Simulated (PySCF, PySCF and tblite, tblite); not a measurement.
# C7H9N: a scan of pyramidal angle, part 2 of 4

PySCF and tblite. Atoms count from 0.

## 9. Shieldings, coordinate held at -26.1: PBE0/pcSseg-1

The job: settings as JSON, then the geometry in Å.

```
{"job": {"kind": "nmr", "xc": "PBE0", "basis": "pcSseg-1", "every": 1, "pop": false}, "charge": 0, "multiplicity": 1}
C      2.812279    -0.038055    -0.862872
C      1.930988    -0.190599    -0.067275
C      0.810492    -0.373557     0.838936
C      0.166204     0.964162     1.111416
C     -0.970518     1.339234     0.547757
C     -1.738421     0.454066    -0.397691
N     -0.981575    -0.691666    -0.839048
C     -0.233465    -1.329048     0.206440
H      3.604101     0.089149    -1.538921
H      1.186488    -0.799252     1.777617
H      0.700686     1.620336     1.784706
H     -1.414258     2.298338     0.773967
H     -2.069864     1.025559    -1.267688
H     -2.639387     0.092860     0.122253
H     -0.474375    -0.567941    -1.702121
H      0.259008    -2.216805    -0.195557
H     -0.941566    -1.636591     0.982899
```

What it wrote:

```text
coarse grid: 14248 points
cycle   1  E = -326.2766444588  dE =  1.236e+00  |g| = 4.425e-01  |ddm| = 3.880e+00
cycle   2  E = -326.2830384702  dE = -6.394e-03  |g| = 4.315e-01  |ddm| = 1.061e+00
cycle   3  E = -326.3271291482  dE = -4.409e-02  |g| = 7.311e-02  |ddm| = 5.140e-01
cycle   4  E = -326.3280265824  dE = -8.974e-04  |g| = 3.070e-02  |ddm| = 9.183e-02
cycle   5  E = -326.3281942911  dE = -1.677e-04  |g| = 1.584e-02  |ddm| = 3.703e-02
cycle   6  E = -326.3282490505  dE = -5.476e-05  |g| = 5.015e-03  |ddm| = 1.513e-02
cycle   7  E = -326.3282550397  dE = -5.989e-06  |g| = 5.087e-04  |ddm| = 4.292e-03
final grid: 137800 points
cycle   8  E = -326.3769655536  dE = -3.867e-05  |g| = 7.818e-03  |ddm| = 4.545e-02
cycle   9  E = -326.3769602956  dE =  5.258e-06  |g| = 9.230e-03  |ddm| = 1.806e-02
cycle  10  E = -326.3769809789  dE = -2.068e-05  |g| = 1.506e-03  |ddm| = 1.011e-02
cycle  11  E = -326.3769814511  dE = -4.723e-07  |g| = 5.578e-04  |ddm| = 1.386e-03
cycle  12  E = -326.3769815247  dE = -7.360e-08  |g| = 1.216e-04  |ddm| = 5.081e-04
cycle  13  E = -326.3769815280  dE = -3.311e-09  |g| = 3.791e-05  |ddm| = 1.543e-04
cycle  14  E = -326.3769815283  dE = -2.846e-10  |g| = 1.167e-05  |ddm| = 4.424e-05
converged SCF energy = -326.3769815283

GIAO shielding tensors (ppm)
atom      isotropic    diamagn.    paramagn.     s11        s22        s33       span
  0 C      111.401     258.070    -146.669     37.493     48.993    247.717    210.224
  1 C       95.196     265.696    -170.500     -8.544     -1.304    295.436    303.980
  2 C      158.931     244.264     -85.333    143.685    153.605    179.503     35.818
  3 C       52.970     253.223    -200.253    -60.120     61.651    157.380    217.500
  4 C       49.104     255.490    -206.386    -69.115     51.566    164.861    233.976
  5 C      138.398     242.288    -103.890    120.168    138.723    156.304     36.136
  6 N      241.651     322.168     -80.516    196.563    249.361    279.031     82.468
  7 C      135.070     242.627    -107.557    120.363    138.635    146.211     25.848
  8 H       30.197      34.591      -4.395     24.889     25.252     40.449     15.560
  9 H       29.148      28.640       0.508     24.652     27.145     35.647     10.995
 10 H       25.524      30.449      -4.925     23.268     25.964     27.340      4.072
 11 H       25.714      30.241      -4.527     24.236     25.741     27.166      2.929
 12 H       28.350      28.288       0.062     24.088     26.659     34.304     10.216
 13 H       28.006      27.511       0.496     22.841     26.988     34.190     11.349
 14 H       30.279      33.735      -3.456     22.600     28.190     40.047     17.447
 15 H       28.411      28.851      -0.440     23.807     27.539     33.887     10.080
 16 H       28.596      29.432      -0.836     23.642     27.874     34.271     10.629
```

It took 24 s on 1 thread of Intel Xeon Platinum 8488C, shared host; peak memory 0.85 GiB.

Key values: HOMO -6.16 eV, LUMO 0.29 eV; dipole 0.46 D.

## 10. Shieldings, coordinate held at 34.5: PBE0/pcSseg-1

The job: settings as JSON, then the geometry in Å.

```
{"job": {"kind": "nmr", "xc": "PBE0", "basis": "pcSseg-1", "every": 1, "pop": false}, "charge": 0, "multiplicity": 1}
C      2.931125     0.059221    -0.739023
C      1.983875    -0.151688    -0.039473
C      0.826357    -0.372174     0.812621
C      0.193521     0.958351     1.120396
C     -0.932967     1.347632     0.549687
C     -1.677899     0.502957    -0.437299
N     -0.832080    -0.559032    -0.951114
C     -0.197131    -1.290996     0.126933
H      3.759927     0.233204    -1.357833
H      1.168927    -0.842651     1.743715
H      0.723007     1.593711     1.815640
H     -1.381649     2.301375     0.787812
H     -1.997880     1.121350    -1.282058
H     -2.592755     0.118892     0.058547
H     -1.393211    -1.193347    -1.511206
H      0.309518    -2.164425    -0.290958
H     -0.922197    -1.635025     0.888106
```

What it wrote:

```text
coarse grid: 14248 points
cycle   1  E = -326.2727280165  dE =  1.236e+00  |g| = 4.536e-01  |ddm| = 3.887e+00
cycle   2  E = -326.2746864376  dE = -1.958e-03  |g| = 4.618e-01  |ddm| = 1.155e+00
cycle   3  E = -326.3260593605  dE = -5.137e-02  |g| = 7.288e-02  |ddm| = 5.983e-01
cycle   4  E = -326.3269845789  dE = -9.252e-04  |g| = 2.628e-02  |ddm| = 8.555e-02
cycle   5  E = -326.3271307819  dE = -1.462e-04  |g| = 5.858e-03  |ddm| = 2.795e-02
cycle   6  E = -326.3271352552  dE = -4.473e-06  |g| = 3.680e-03  |ddm| = 7.245e-03
cycle   7  E = -326.3271384693  dE = -3.214e-06  |g| = 7.734e-04  |ddm| = 3.081e-03
final grid: 137800 points
cycle   8  E = -326.3756214898  dE = -3.641e-05  |g| = 8.142e-03  |ddm| = 4.413e-02
cycle   9  E = -326.3756073264  dE =  1.416e-05  |g| = 1.123e-02  |ddm| = 2.070e-02
cycle  10  E = -326.3756372188  dE = -2.989e-05  |g| = 2.710e-03  |ddm| = 1.233e-02
cycle  11  E = -326.3756389604  dE = -1.742e-06  |g| = 4.609e-04  |ddm| = 2.046e-03
cycle  12  E = -326.3756390088  dE = -4.840e-08  |g| = 1.196e-04  |ddm| = 5.249e-04
cycle  13  E = -326.3756390117  dE = -2.991e-09  |g| = 3.839e-05  |ddm| = 1.350e-04
cycle  14  E = -326.3756390120  dE = -2.890e-10  |g| = 1.246e-05  |ddm| = 4.374e-05
converged SCF energy = -326.3756390120

GIAO shielding tensors (ppm)
atom      isotropic    diamagn.    paramagn.     s11        s22        s33       span
  0 C      110.512     258.203    -147.691     38.048     48.907    244.581    206.533
  1 C       96.317     263.562    -167.245     -6.238     -1.429    296.619    302.857
  2 C      156.529     241.176     -84.647    145.931    153.094    170.562     24.631
  3 C       53.346     253.094    -199.748    -59.574     61.275    158.337    217.911
  4 C       52.295     253.574    -201.279    -61.169     57.659    160.395    221.564
  5 C      136.729     243.990    -107.262    114.735    140.292    155.160     40.425
  6 N      220.128     316.832     -96.704    198.559    204.586    257.239     58.680
  7 C      133.718     244.590    -110.872    114.872    139.163    147.120     32.248
  8 H       30.120      34.542      -4.421     24.912     25.233     40.217     15.305
  9 H       28.878      27.887       0.991     24.519     26.906     35.210     10.691
 10 H       25.642      29.990      -4.348     23.574     26.035     27.317      3.743
 11 H       25.757      29.605      -3.848     24.056     25.888     27.327      3.271
 12 H       28.131      28.092       0.040     23.922     26.191     34.281     10.360
 13 H       28.143      28.078       0.064     23.464     26.796     34.168     10.704
 14 H       30.983      31.003      -0.020     21.917     29.575     41.457     19.540
 15 H       28.449      29.072      -0.623     24.837     27.113     33.398      8.562
 16 H       28.781      29.918      -1.137     24.019     27.769     34.556     10.537
```

It took 22 s on 1 thread of Intel Xeon Platinum 8488C, shared host; peak memory 0.85 GiB.

This run: HOMO -6.51 eV, LUMO 0.33 eV; dipole 1.78 D.

## 11. Shieldings, coordinate held at 13.2: PBE0/pcSseg-1

The job: settings as JSON, then the geometry in Å.

```
{"job": {"kind": "nmr", "xc": "PBE0", "basis": "pcSseg-1", "every": 1, "pop": false}, "charge": 0, "multiplicity": 1}
C      2.864007     0.044860    -0.816938
C      1.950093    -0.141384    -0.067385
C      0.831453    -0.366666     0.831797
C      0.171538     0.949191     1.147794
C     -0.951225     1.337593     0.567504
C     -1.683128     0.514324    -0.447844
N     -0.913171    -0.628708    -0.832411
C     -0.196118    -1.322276     0.190030
H      3.667902     0.203236    -1.471497
H      1.219979    -0.816832     1.754369
H      0.675764     1.577911     1.868303
H     -1.413181     2.281946     0.819479
H     -1.879630     1.126129    -1.334947
H     -2.672429     0.243059    -0.014688
H     -1.151805    -1.106787    -1.679095
H      0.318311    -2.179414    -0.248569
H     -0.864593    -1.693108     0.992038
```

What it wrote:

```text
coarse grid: 14248 points
cycle   1  E = -326.2701676790  dE =  1.268e+00  |g| = 4.531e-01  |ddm| = 3.903e+00
cycle   2  E = -326.2703940089  dE = -2.263e-04  |g| = 4.716e-01  |ddm| = 1.139e+00
cycle   3  E = -326.3232887512  dE = -5.289e-02  |g| = 6.867e-02  |ddm| = 6.002e-01
cycle   4  E = -326.3241101367  dE = -8.214e-04  |g| = 2.605e-02  |ddm| = 8.907e-02
cycle   5  E = -326.3242522429  dE = -1.421e-04  |g| = 7.123e-03  |ddm| = 2.901e-02
cycle   6  E = -326.3242584612  dE = -6.218e-06  |g| = 4.968e-03  |ddm| = 8.327e-03
cycle   7  E = -326.3242644458  dE = -5.985e-06  |g| = 6.127e-04  |ddm| = 4.041e-03
final grid: 137800 points
cycle   8  E = -326.3726547484  dE = -3.656e-05  |g| = 7.918e-03  |ddm| = 4.528e-02
cycle   9  E = -326.3726440569  dE =  1.069e-05  |g| = 1.043e-02  |ddm| = 2.032e-02
cycle  10  E = -326.3726698585  dE = -2.580e-05  |g| = 2.352e-03  |ddm| = 1.191e-02
cycle  11  E = -326.3726711550  dE = -1.296e-06  |g| = 4.711e-04  |ddm| = 1.832e-03
cycle  12  E = -326.3726712061  dE = -5.103e-08  |g| = 1.223e-04  |ddm| = 5.187e-04
cycle  13  E = -326.3726712093  dE = -3.181e-09  |g| = 3.459e-05  |ddm| = 1.400e-04
cycle  14  E = -326.3726712095  dE = -2.277e-10  |g| = 1.111e-05  |ddm| = 4.264e-05
converged SCF energy = -326.3726712095

GIAO shielding tensors (ppm)
atom      isotropic    diamagn.    paramagn.     s11        s22        s33       span
  0 C      112.130     258.230    -146.101     38.690     50.293    247.406    208.716
  1 C       95.341     263.695    -168.354     -7.842     -2.034    295.899    303.742
  2 C      156.111     242.016     -85.905    143.724    152.416    172.194     28.470
  3 C       54.197     253.164    -198.968    -57.159     60.606    159.144    216.303
  4 C       51.203     254.232    -203.029    -63.752     56.005    161.357    225.109
  5 C      139.610     241.487    -101.877    118.083    144.489    156.258     38.175
  6 N      243.154     323.332     -80.178    195.984    249.557    283.922     87.938
  7 C      137.143     242.080    -104.936    118.979    141.843    150.608     31.628
  8 H       30.224      34.655      -4.431     24.922     25.303     40.447     15.526
  9 H       28.960      28.267       0.693     24.716     26.792     35.372     10.656
 10 H       25.588      30.101      -4.513     23.364     26.128     27.272      3.908
 11 H       25.762      29.628      -3.866     24.220     25.873     27.191      2.971
 12 H       28.002      27.922       0.081     23.905     26.030     34.071     10.165
 13 H       27.703      26.856       0.848     22.261     26.422     34.427     12.166
 14 H       30.835      32.620      -1.785     21.504     28.699     42.303     20.799
 15 H       28.518      28.804      -0.285     24.835     27.324     33.396      8.561
 16 H       28.423      28.959      -0.536     22.902     27.523     34.843     11.942
```

It took 22 s on 1 thread of Intel Xeon Platinum 8488C, shared host; peak memory 0.85 GiB.

Key values: HOMO -5.95 eV, LUMO 0.41 eV; dipole 1.29 D.

## 12. Shieldings, coordinate held at -13.6: PBE0/pcSseg-1

The job: settings as JSON, then the geometry in Å.

```
{"job": {"kind": "nmr", "xc": "PBE0", "basis": "pcSseg-1", "every": 1, "pop": false}, "charge": 0, "multiplicity": 1}
C      2.841547    -0.008031    -0.846551
C      1.943481    -0.173821    -0.072603
C      0.825247    -0.370539     0.832445
C      0.171385     0.957956     1.122720
C     -0.966552     1.336400     0.563519
C     -1.727878     0.477111    -0.408960
N     -0.975331    -0.672737    -0.816980
C     -0.224380    -1.325917     0.204519
H      3.642045     0.130918    -1.510250
H      1.209313    -0.802686     1.765561
H      0.696991     1.605262     1.811584
H     -1.420292     2.285043     0.813310
H     -2.004539     1.066965    -1.285953
H     -2.666632     0.157916     0.080033
H     -0.707498    -0.779381    -1.774667
H      0.265465    -2.210155    -0.206220
H     -0.912807    -1.638908     1.001405
```

What it wrote:

```text
coarse grid: 14248 points
cycle   1  E = -326.2716512948  dE =  1.256e+00  |g| = 4.470e-01  |ddm| = 3.898e+00
cycle   2  E = -326.2750848137  dE = -3.434e-03  |g| = 4.517e-01  |ddm| = 1.078e+00
cycle   3  E = -326.3234110343  dE = -4.833e-02  |g| = 6.918e-02  |ddm| = 5.427e-01
cycle   4  E = -326.3242560474  dE = -8.450e-04  |g| = 2.546e-02  |ddm| = 9.200e-02
cycle   5  E = -326.3243856416  dE = -1.296e-04  |g| = 9.690e-03  |ddm| = 3.187e-02
cycle   6  E = -326.3244009999  dE = -1.536e-05  |g| = 5.250e-03  |ddm| = 1.181e-02
cycle   7  E = -326.3244077719  dE = -6.772e-06  |g| = 5.622e-04  |ddm| = 3.885e-03
final grid: 137800 points
cycle   8  E = -326.3729642728  dE = -3.774e-05  |g| = 7.652e-03  |ddm| = 4.405e-02
cycle   9  E = -326.3729596166  dE =  4.656e-06  |g| = 8.975e-03  |ddm| = 1.811e-02
cycle  10  E = -326.3729792599  dE = -1.964e-05  |g| = 1.135e-03  |ddm| = 1.014e-02
cycle  11  E = -326.3729795018  dE = -2.419e-07  |g| = 5.125e-04  |ddm| = 1.203e-03
cycle  12  E = -326.3729795622  dE = -6.046e-08  |g| = 1.358e-04  |ddm| = 4.420e-04
cycle  13  E = -326.3729795664  dE = -4.214e-09  |g| = 3.658e-05  |ddm| = 1.540e-04
cycle  14  E = -326.3729795667  dE = -2.640e-10  |g| = 1.137e-05  |ddm| = 4.388e-05
converged SCF energy = -326.3729795667

GIAO shielding tensors (ppm)
atom      isotropic    diamagn.    paramagn.     s11        s22        s33       span
  0 C      112.234     258.175    -145.942     38.328     49.501    248.872    210.545
  1 C       95.092     264.761    -169.669     -8.388     -1.640    295.306    303.694
  2 C      157.788     243.464     -85.676    142.653    152.707    178.003     35.350
  3 C       53.063     253.053    -199.990    -59.046     60.610    157.625    216.671
  4 C       49.496     255.104    -205.608    -67.667     51.923    164.232    231.899
  5 C      139.576     241.325    -101.749    118.956    142.563    157.208     38.252
  6 N      252.073     323.929     -71.856    196.556    272.626    287.039     90.483
  7 C      136.223     241.815    -105.592    118.598    141.062    149.007     30.409
  8 H       30.244      34.678      -4.434     24.922     25.279     40.531     15.609
  9 H       29.125      28.581       0.544     24.726     27.075     35.575     10.850
 10 H       25.508      30.292      -4.784     23.205     25.991     27.328      4.122
 11 H       25.736      30.048      -4.312     24.324     25.774     27.110      2.786
 12 H       28.251      28.106       0.145     24.231     26.409     34.112      9.881
 13 H       27.777      26.999       0.778     22.089     26.879     34.364     12.275
 14 H       30.323      33.794      -3.471     22.146     27.534     41.289     19.143
 15 H       28.440      28.694      -0.254     24.070     27.598     33.652      9.583
 16 H       28.461      29.087      -0.626     22.928     27.914     34.540     11.612
```

It took 22 s on 1 thread of Intel Xeon Platinum 8488C, shared host; peak memory 0.85 GiB.

In short: HOMO -5.93 eV, LUMO 0.38 eV; dipole 0.61 D.

## 13. Shieldings, coordinate held at -35: PBE0/pcSseg-1

The job: settings as JSON, then the geometry in Å.

```
{"job": {"kind": "nmr", "xc": "PBE0", "basis": "pcSseg-1", "every": 1, "pop": false}, "charge": 0, "multiplicity": 1}
C      2.799825    -0.043674    -0.876008
C      1.920536    -0.206762    -0.080416
C      0.799991    -0.381659     0.828507
C      0.169972     0.962758     1.096930
C     -0.973091     1.328025     0.540777
C     -1.742202     0.435353    -0.393508
N     -0.991819    -0.715285    -0.868065
C     -0.250105    -1.332614     0.210844
H      3.592173     0.085421    -1.551021
H      1.177703    -0.807060     1.766431
H      0.715660     1.625427     1.754242
H     -1.418517     2.288924     0.756048
H     -2.088486     1.007956    -1.257871
H     -2.634551     0.061395     0.129080
H     -0.334540    -0.422349    -1.586543
H      0.237022    -2.233245    -0.171506
H     -0.967155    -1.622043     0.984821
```

What it wrote:

```text
coarse grid: 14248 points
cycle   1  E = -326.2803754150  dE =  1.220e+00  |g| = 4.362e-01  |ddm| = 3.868e+00
cycle   2  E = -326.2890395888  dE = -8.664e-03  |g| = 4.119e-01  |ddm| = 1.034e+00
cycle   3  E = -326.3292248442  dE = -4.019e-02  |g| = 7.694e-02  |ddm| = 4.851e-01
cycle   4  E = -326.3301563901  dE = -9.315e-04  |g| = 3.736e-02  |ddm| = 9.153e-02
cycle   5  E = -326.3304323875  dE = -2.760e-04  |g| = 1.673e-02  |ddm| = 4.051e-02
cycle   6  E = -326.3304945921  dE = -6.220e-05  |g| = 4.721e-03  |ddm| = 1.563e-02
cycle   7  E = -326.3304997514  dE = -5.159e-06  |g| = 5.213e-04  |ddm| = 4.432e-03
final grid: 137800 points
cycle   8  E = -326.3787584573  dE = -3.913e-05  |g| = 7.634e-03  |ddm| = 4.566e-02
cycle   9  E = -326.3787540238  dE =  4.434e-06  |g| = 8.865e-03  |ddm| = 1.714e-02
cycle  10  E = -326.3787732615  dE = -1.924e-05  |g| = 1.525e-03  |ddm| = 9.524e-03
cycle  11  E = -326.3787737570  dE = -4.956e-07  |g| = 5.465e-04  |ddm| = 1.387e-03
cycle  12  E = -326.3787738279  dE = -7.092e-08  |g| = 1.092e-04  |ddm| = 4.962e-04
cycle  13  E = -326.3787738306  dE = -2.699e-09  |g| = 3.856e-05  |ddm| = 1.492e-04
cycle  14  E = -326.3787738310  dE = -3.135e-10  |g| = 1.251e-05  |ddm| = 4.427e-05
converged SCF energy = -326.3787738310

GIAO shielding tensors (ppm)
atom      isotropic    diamagn.    paramagn.     s11        s22        s33       span
  0 C      110.049     257.935    -147.885     35.582     48.407    246.159    210.576
  1 C       95.844     266.153    -170.309     -7.840     -0.370    295.741    303.580
  2 C      158.838     244.490     -85.652    143.652    154.390    178.473     34.820
  3 C       53.065     253.449    -200.384    -60.469     62.122    157.543    218.013
  4 C       48.956     255.829    -206.873    -69.051     52.187    163.731    232.782
  5 C      136.841     243.077    -106.236    120.994    133.998    155.532     34.538
  6 N      231.141     320.899     -89.758    196.731    224.727    271.965     75.235
  7 C      134.299     243.383    -109.085    122.057    135.514    145.324     23.267
  8 H       30.120      34.495      -4.375     24.831     25.206     40.321     15.490
  9 H       29.080      28.612       0.468     24.485     27.138     35.617     11.132
 10 H       25.537      30.566      -5.029     23.380     25.947     27.285      3.904
 11 H       25.717      30.334      -4.617     24.207     25.758     27.186      2.979
 12 H       28.388      28.441      -0.053     23.976     26.762     34.426     10.450
 13 H       28.183      27.858       0.325     23.469     26.965     34.115     10.647
 14 H       30.332      33.356      -3.024     23.044     28.950     39.002     15.958
 15 H       28.420      28.936      -0.517     23.731     27.506     34.022     10.291
 16 H       28.774      29.722      -0.948     24.344     27.773     34.204      9.860
```

Wall time 22 s (1 thread of Intel Xeon Platinum 8488C, shared host); peak memory 0.85 GiB.

Key values: HOMO -6.46 eV, LUMO 0.21 eV; dipole 0.79 D.

(Part 2 of 4 ends here.)
